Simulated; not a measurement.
Consider vertical energies of changing the electron count of C2H6FSb, SMILES [CH3][Sb]([CH3])[F] (unnamed code through its Python package).

`c2h6fsb.xyz`
```text
10

C    -0.20690    1.31390   -0.73960
Sb    0.30400   -0.69780   -1.13650
C     0.55950   -1.08640    0.95940
F    -1.51920   -1.29120   -1.06600
H    -1.01000    1.38730    0.04150
H     0.64120    1.95160   -0.44670
H    -0.65620    1.80430   -1.67000
H     1.54930   -0.55660    1.31670
H     0.70070   -2.16370    1.17540
H    -0.27930   -0.71270    1.56880
```

The script, `run_ip.py`:
```python
"""Vertical ionisation energy and electron affinity of C2H6FSb."""

import dft as az


def energy_of(molecule, charge=0, unpaired=0):
    calc = molecule.calculation().basis(gaussian="def2-SVPD").functional("r2scan0")
    if charge:
        calc = calc.charge(charge)
    if unpaired:
        calc = calc.spin("collinear", total=unpaired)
    return calc.run().report["free_energy_ev"]


def main() -> None:
    mol = az.Crystal.molecule_from_extxyz("c2h6fsb.xyz")

    # total-energy differences at one geometry
    parent = energy_of(mol, 0, 0)
    cation = energy_of(mol, 1, 1)
    print(f"E(N)   = {parent:.5f} eV")
    print(f"E(N-1) = {cation:.5f} eV  (1 unpaired)")
    print(f"vertical ionisation energy {cation - parent:.3f} eV")
    anion = energy_of(mol, -1, 1)
    print(f"E(N+1) = {anion:.5f} eV  (1 unpaired)")
    print(f"vertical electron affinity {parent - anion:.3f} eV" + ("" if anion < parent else " (unbound in this basis)"))
    print(f"fundamental gap IP - EA = {cation + anion - 2 * parent:.3f} eV")


if __name__ == "__main__":
    main()
```

What does it cost to change the electron count at this fixed geometry?

At this unrelaxed geometry removing an electron costs 9.37 eV and an added one is unbound in this basis (by 0.69 eV).

What the script printed:

`python run_ip.py` gives:
```text
E(N)   = -11421.92773 eV
E(N-1) = -11412.55387 eV  (1 unpaired)
vertical ionisation energy 9.374 eV
E(N+1) = -11421.23314 eV  (1 unpaired)
vertical electron affinity -0.695 eV (unbound in this basis)
fundamental gap IP - EA = 10.068 eV
```

Notes:
- Total energies depend on the basis set; only differences at equal settings carry meaning.
- The geometry is a force-field or estimated start, not a minimum of this method, and the basis set is short of its limit. All parts are taken at fixed geometry, without zero-point energy. At an unrelaxed start these energies can be a whole eV from those at the minimum, and a small affinity can change sign.
- def2 sets replace the cores of elements past krypton by effective core potentials.
- A negative electron affinity means that the anion is unbound here; its size hangs on the basis and tends to about zero as the basis grows, and so does its part in any gap built on it.
- Finished in 77 s on 1 thread of Arm Neoverse V1, on a shared host, peak memory 0.53 GiB.

(Lines on the test bed's own set-up are left out of the output.)
